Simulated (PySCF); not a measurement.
# GeH9NSi2: a tour of settings, part 2 of 2

PySCF 2.14.0. Atoms count from 0. The steps go on from the part before.

## 4. Ultraviolet spectrum: PBE0/def2-SVP in chloroform

Job settings and geometry (Å):

```
{"job": {"kind": "uv", "xc": "PBE0", "basis": "def2-SVP", "solvent": "chloroform", "nstates": 3, "ntriplets": 2, "tda": true}, "charge": 0, "multiplicity": 1}
Si     0.109539     1.701987     0.536811
N     -0.029253     0.090597    -0.106764
Si    -1.573149    -0.679858    -0.335858
Ge     1.441646    -0.993520     0.016079
H     -0.957955     2.492637    -0.071000
H     -0.013105     1.701762     2.001530
H      1.434566     2.197374     0.154293
H     -2.479162     0.338185    -0.861453
H     -1.364918    -1.766744    -1.296096
H     -2.085103    -1.228791     0.927526
H      1.562070    -1.586969     1.393866
H      1.292769    -2.099174    -0.983769
H      2.657666    -0.167000    -0.271487
```

Method: TDA PBE0/def2-SVP, vertical, IEF-PCM chloroform (non-equilibrium linear response), core orbitals frozen in the response.

The log of the run:

```text
coarse grid: 47608 points
cycle   1  E = -2715.0548769027  dE = -5.445e-01  |g| = 5.442e-01  |ddm| = 3.309e+00
cycle   2  E = -2714.9783291901  dE =  7.655e-02  |g| = 7.942e-01  |ddm| = 1.072e+00
cycle   3  E = -2715.1027391165  dE = -1.244e-01  |g| = 1.072e-01  |ddm| = 7.438e-01
cycle   4  E = -2715.1051428036  dE = -2.404e-03  |g| = 2.372e-02  |ddm| = 1.113e-01
cycle   5  E = -2715.1052081902  dE = -6.539e-05  |g| = 3.139e-03  |ddm| = 1.875e-02
cycle   6  E = -2715.1052110787  dE = -2.889e-06  |g| = 4.265e-04  |ddm| = 5.462e-03
final grid: 96232 points
cycle   7  E = -2715.1051646495  dE = -5.907e-08  |g| = 3.512e-04  |ddm| = 1.660e-03
cycle   8  E = -2715.1051646409  dE =  8.536e-09  |g| = 4.282e-04  |ddm| = 9.551e-04
cycle   9  E = -2715.1051646851  dE = -4.420e-08  |g| = 1.037e-04  |ddm| = 4.881e-04
cycle  10  E = -2715.1051646876  dE = -2.468e-09  |g| = 8.615e-06  |ddm| = 9.571e-05
cycle  11  E = -2715.1051646876  dE = -9.095e-12  |g| = 2.318e-06  |ddm| = 8.877e-06
converged SCF energy = -2715.1051646876

Static polarisability (au): isotropic 94.796, principal 87.144 97.266 99.979

Singlet excitations
state   eV       nm        f      main configurations
  1   5.9703    207.7   0.00101   H->L 0.99
  2   7.0879    174.9   0.00383   H->L+1 0.99
  3   7.1456    173.5   0.00689   H->L+2 0.99

Triplet excitations (Tamm-Dancoff, eV): 5.5816 6.8616
```

Wall time 9.6 s (1 thread of Arm Neoverse V1, shared host); peak memory 0.67 GiB.

This run: HOMO -7.28 eV, LUMO 0.10 eV; lowest singlet 5.97 eV.

## 5. Spin-spin couplings: PBE/cc-pVDZ

The job, as its differences from that of step 4:

```diff
@@ -1,2 +1,2 @@
-{"job": {"kind": "uv", "xc": "PBE0", "basis": "def2-SVP", "solvent": "chloroform", "nstates": 3, "ntriplets": 2, "tda": true}, "charge": 0, "multiplicity": 1}
+{"job": {"kind": "j", "xc": "PBE", "basis": "cc-pVDZ", "scf": {"aux": "def2-qzvpp-jkfit"}}, "charge": 0, "multiplicity": 1}
 Si     0.109539     1.701987     0.536811
```

Method: PBE/cc-pVDZ indirect spin-spin coupling, non-relativistic, gas phase.

The log of the run:

```text
final grid: 96232 points
cycle   1  E = -2715.3343061629  dE = -4.170e-01  |g| = 5.819e-01  |ddm| = 6.414e+00
cycle   2  E = -2714.9977510641  dE =  3.366e-01  |g| = 1.289e+00  |ddm| = 2.633e+00
cycle   3  E = -2715.4023508941  dE = -4.046e-01  |g| = 1.603e-01  |ddm| = 1.884e+00
cycle   4  E = -2715.4093350406  dE = -6.984e-03  |g| = 3.222e-02  |ddm| = 3.840e-01
cycle   5  E = -2715.4096377063  dE = -3.027e-04  |g| = 7.882e-03  |ddm| = 1.370e-01
cycle   6  E = -2715.4096576493  dE = -1.994e-05  |g| = 2.299e-03  |ddm| = 2.980e-02
cycle   7  E = -2715.4096597255  dE = -2.076e-06  |g| = 1.614e-04  |ddm| = 7.578e-03
cycle   8  E = -2715.4096597345  dE = -9.046e-09  |g| = 4.997e-05  |ddm| = 5.909e-04
cycle   9  E = -2715.4096597356  dE = -1.017e-09  |g| = 1.150e-05  |ddm| = 1.424e-04
cycle  10  E = -2715.4096597356  dE = -4.729e-11  |g| = 1.430e-06  |ddm| = 2.872e-05
converged SCF energy = -2715.4096597356

Indirect spin-spin couplings (Hz)
  i      j    bonds     total        FC       PSO       DSO        SD
  0 Si   1 N    1      9.897    11.501    -1.952     0.076     0.272
  0 Si   2 Si   2     -0.267    -0.060    -0.111    -0.007    -0.088
  0 Si   4 H    1   -183.213  -183.413     0.944    -0.318    -0.426
  0 Si   5 H    1   -180.170  -180.398     0.948    -0.324    -0.396
  0 Si   6 H    1   -181.029  -181.206     0.934    -0.350    -0.407
  0 Si   7 H    3     -2.404    -2.427     0.030    -0.057     0.051
  0 Si   8 H    3     -7.351    -7.499    -0.105     0.295    -0.043
  0 Si   9 H    3      0.335     0.246    -0.012     0.081     0.020
  0 Si  10 H    3      0.457     0.258    -0.011     0.184     0.026
  0 Si  11 H    3     -6.652    -7.075    -0.106     0.559    -0.031
  0 Si  12 H    3     -2.517    -2.532     0.022    -0.062     0.055
  1 N    2 Si   1      9.886    11.488    -1.951     0.076     0.272
  1 N    4 H    2     -3.180    -3.164     0.006    -0.035     0.014
  1 N    5 H    2     -1.552    -1.532    -0.027    -0.006     0.014
  1 N    6 H    2     -2.975    -2.957     0.011    -0.042     0.013
  1 N    7 H    2     -3.178    -3.163     0.006    -0.035     0.014
  1 N    8 H    2     -2.991    -2.973     0.011    -0.042     0.013
  1 N    9 H    2     -1.553    -1.534    -0.027    -0.006     0.014
  1 N   10 H    2     -1.237    -1.433    -0.075     0.241     0.030
  1 N   11 H    2     -3.174    -3.352    -0.044     0.203     0.019
  1 N   12 H    2     -3.171    -3.349    -0.044     0.203     0.019
  2 Si   4 H    3     -2.403    -2.427     0.030    -0.057     0.051
  2 Si   5 H    3      0.335     0.246    -0.013     0.082     0.020
  2 Si   6 H    3     -7.327    -7.475    -0.105     0.295    -0.043
  2 Si   7 H    1   -183.248  -183.449     0.945    -0.318    -0.427
  2 Si   8 H    1   -181.075  -181.251     0.934    -0.350    -0.408
  2 Si   9 H    1   -180.226  -180.453     0.949    -0.324    -0.397
  2 Si  10 H    3      0.455     0.257    -0.011     0.183     0.026
  2 Si  11 H    3     -2.495    -2.511     0.022    -0.061     0.056
  2 Si  12 H    3     -6.669    -7.092    -0.106     0.559    -0.031
  4 H    5 H    2      5.229     6.632     0.491    -1.894         -
  4 H    6 H    2      0.756     2.196     0.477    -1.917         -
  4 H    7 H    4      1.109    -0.112    -0.518     1.738         -
  4 H    8 H    4     -0.347     0.360     0.374    -1.081         -
  4 H    9 H    4     -0.210     0.113     0.232    -0.555         -
  4 H   10 H    4     -1.293     0.022     0.489    -1.804         -
  4 H   11 H    4      1.035     2.301     0.485    -1.750         -
  4 H   12 H    4     -0.512     0.282     0.366    -1.160         -
  5 H    6 H    2      5.240     6.464     0.472    -1.695         -
  5 H    7 H    4     -0.212     0.113     0.233    -0.558         -
  5 H    8 H    4     -1.008    -0.038     0.494    -1.464         -
  5 H    9 H    4      0.539     0.202    -0.054     0.391         -
  5 H   10 H    4      0.451    -0.034    -0.086     0.571         -
  5 H   11 H    4     -2.178    -0.169     0.508    -2.518         -
  5 H   12 H    4     -0.260     0.118     0.206    -0.585         -
  6 H    7 H    4     -0.344     0.361     0.373    -1.079         -
  6 H    8 H    4      0.370     1.195     0.475    -1.299         -
  6 H    9 H    4     -1.012    -0.042     0.494    -1.465         -
  6 H   10 H    4     -0.905     0.062     0.240    -1.208         -
  6 H   11 H    4     -1.105     0.884     0.398    -2.388         -
  6 H   12 H    4      1.896    -0.173    -0.575     2.645         -
  7 H    8 H    2      0.767     2.209     0.478    -1.919         -
  7 H    9 H    2      5.204     6.608     0.491    -1.895         -
  7 H   10 H    4     -1.299     0.016     0.489    -1.804         -
  7 H   11 H    4     -0.514     0.279     0.365    -1.158         -
  7 H   12 H    4      1.039     2.306     0.485    -1.752         -
  8 H    9 H    2      5.211     6.437     0.472    -1.698         -
  8 H   10 H    4     -0.893     0.064     0.238    -1.196         -
  8 H   11 H    4      1.878    -0.190    -0.575     2.643         -
  8 H   12 H    4     -1.114     0.882     0.399    -2.395         -
  9 H   10 H    4      0.459    -0.030    -0.087     0.576         -
  9 H   11 H    4     -0.269     0.117     0.208    -0.594         -
  9 H   12 H    4     -2.175    -0.167     0.508    -2.516         -
 10 H   11 H    2      6.188    10.141     0.588    -4.541         -
 10 H   12 H    2      6.185    10.142     0.588    -4.545         -
 11 H   12 H    2      2.366     6.707     0.602    -4.944         -
```

It took 17 s on 1 thread of Arm Neoverse V1, shared host; peak memory 0.67 GiB.

The basis is not made for couplings: without tight functions at the nuclei these values are rough.

This run: J(Si0,H4) -181.5 Hz, J(Si0,N1) 9.9 Hz, J(H10,H11) 4.9 Hz (means over like pairs).

## 6. NMR shieldings: wB97X/MINI

The job, as its differences from that of step 5:

```diff
@@ -1,2 +1,2 @@
-{"job": {"kind": "j", "xc": "PBE", "basis": "cc-pVDZ", "scf": {"aux": "def2-qzvpp-jkfit"}}, "charge": 0, "multiplicity": 1}
+{"job": {"kind": "nmr", "xc": "wB97X", "basis": "MINI", "pop": false, "scf": {"guess": "1e", "max_cycle": 59}}, "charge": 0, "multiplicity": 1}
 Si     0.109539     1.701987     0.536811
```

Method: wB97X/MINI.

The log of the run:

```text
KeyError: 'Element ge (Z=32) not found in basis MINI version 0'
```

It took 0.01 s on 1 thread of Arm Neoverse V1, shared host.

Diagnosis: The basis MINI has no functions for an element of the molecule, so the input was refused before any integral. Cure: choose a basis that covers all elements.

## 7. Comparing the runs: electronic excitations

Excitations and ground-state properties, with basis size and wall time:

| run | lowest singlet (eV) | brightest (eV) | f | gap (eV) | α (Å³) | μ (D) | functions | time |
| --- | --- | --- | --- | --- | --- | --- | --- | --- |
| OPBE/Sadlej pVTZ | 5.15 | 5.50 | 0.035 | 5.08 | 13.67 | 0.38 | 233 | 46 s |
| PBE0/def2-SVP in chloroform | 5.97 | 7.15 | 0.007 | 7.38 | 14.05 | 0.43 | 127 | 9.6 s |

## 8. Comparing the runs: spin-spin couplings

Couplings (Hz), each a mean over the pairs like the one named, with basis size and wall time:

```
        run  Si0–H4  Si0–N1  H10–H11  H4–H5  Si0–H7  Si0–H10  N1–H4  functions  time
PBE/pcseg-1  -196.3     8.5      5.6    3.8    -3.1     -3.1   -3.2        122  19 s
PBE/cc-pVDZ  -181.5     9.9      4.9    3.7    -3.1     -2.9   -2.6        122  17 s
```

## 9. Outcome

What follows sums up all 2 parts.

| quantity | value |
| --- | --- |
| lowest singlet (OPBE/Sadlej pVTZ) | 5.15 eV (241 nm), f = 0.001 |
| brightest single state of those computed | state 2, 5.50 eV, f = 0.035 |
| lowest triplet | 4.87 eV |
| largest coupling of the table (PBE/pcseg-1) | 1J(Si,H) Si0–H4, -196.3 Hz (mean over like pairs) |
| range of the lowest singlet | 5.15 to 5.97 eV |
| range of J(Si0,H4), mean over like pairs | -196.3 to -181.5 Hz |
| property runs in this session | 5, of which 1 failed and 0 gave unsound results |

Single values in the summary come from the first sound run of each kind (OPBE/Sadlej pVTZ; PBE/pcseg-1), which need not be the best level. The lowest singlet, at 5.15 eV, is HOMO→LUMO 0.98 and is weak; of the 6 states computed, the strongest absorption comes from state 2 at 5.50 eV. The lowest triplet lies 0.28 eV below the lowest singlet (triplets in Tamm-Dancoff, singlets in full TDDFT). Of the pairs tabulated at PBE/pcseg-1, Si0–H4 (mean over like pairs) couples most strongly (-196.3 Hz; Fermi contact -196.3 Hz). The lowest singlet runs from 5.15 eV (OPBE/Sadlej pVTZ) to 5.97 eV (PBE0/def2-SVP in chloroform), while the orbital gap spans 5.08 to 7.38 eV. Some runs use the Tamm-Dancoff approximation and others full TDDFT, which shifts states apart from functional and basis. The lowest state need not be the same one in every run. The runs solved for a few states only, so the brightest column depends on that window. The coupling Si0–H4, as a mean over pairs of its kind, runs from -196.3 Hz (PBE/pcseg-1) to -181.5 Hz (PBE/cc-pVDZ). Spin-orbit coupling is left out, which matters for shieldings and couplings at and beside the heavy atoms. Couplings from bases without tight functions are rough.
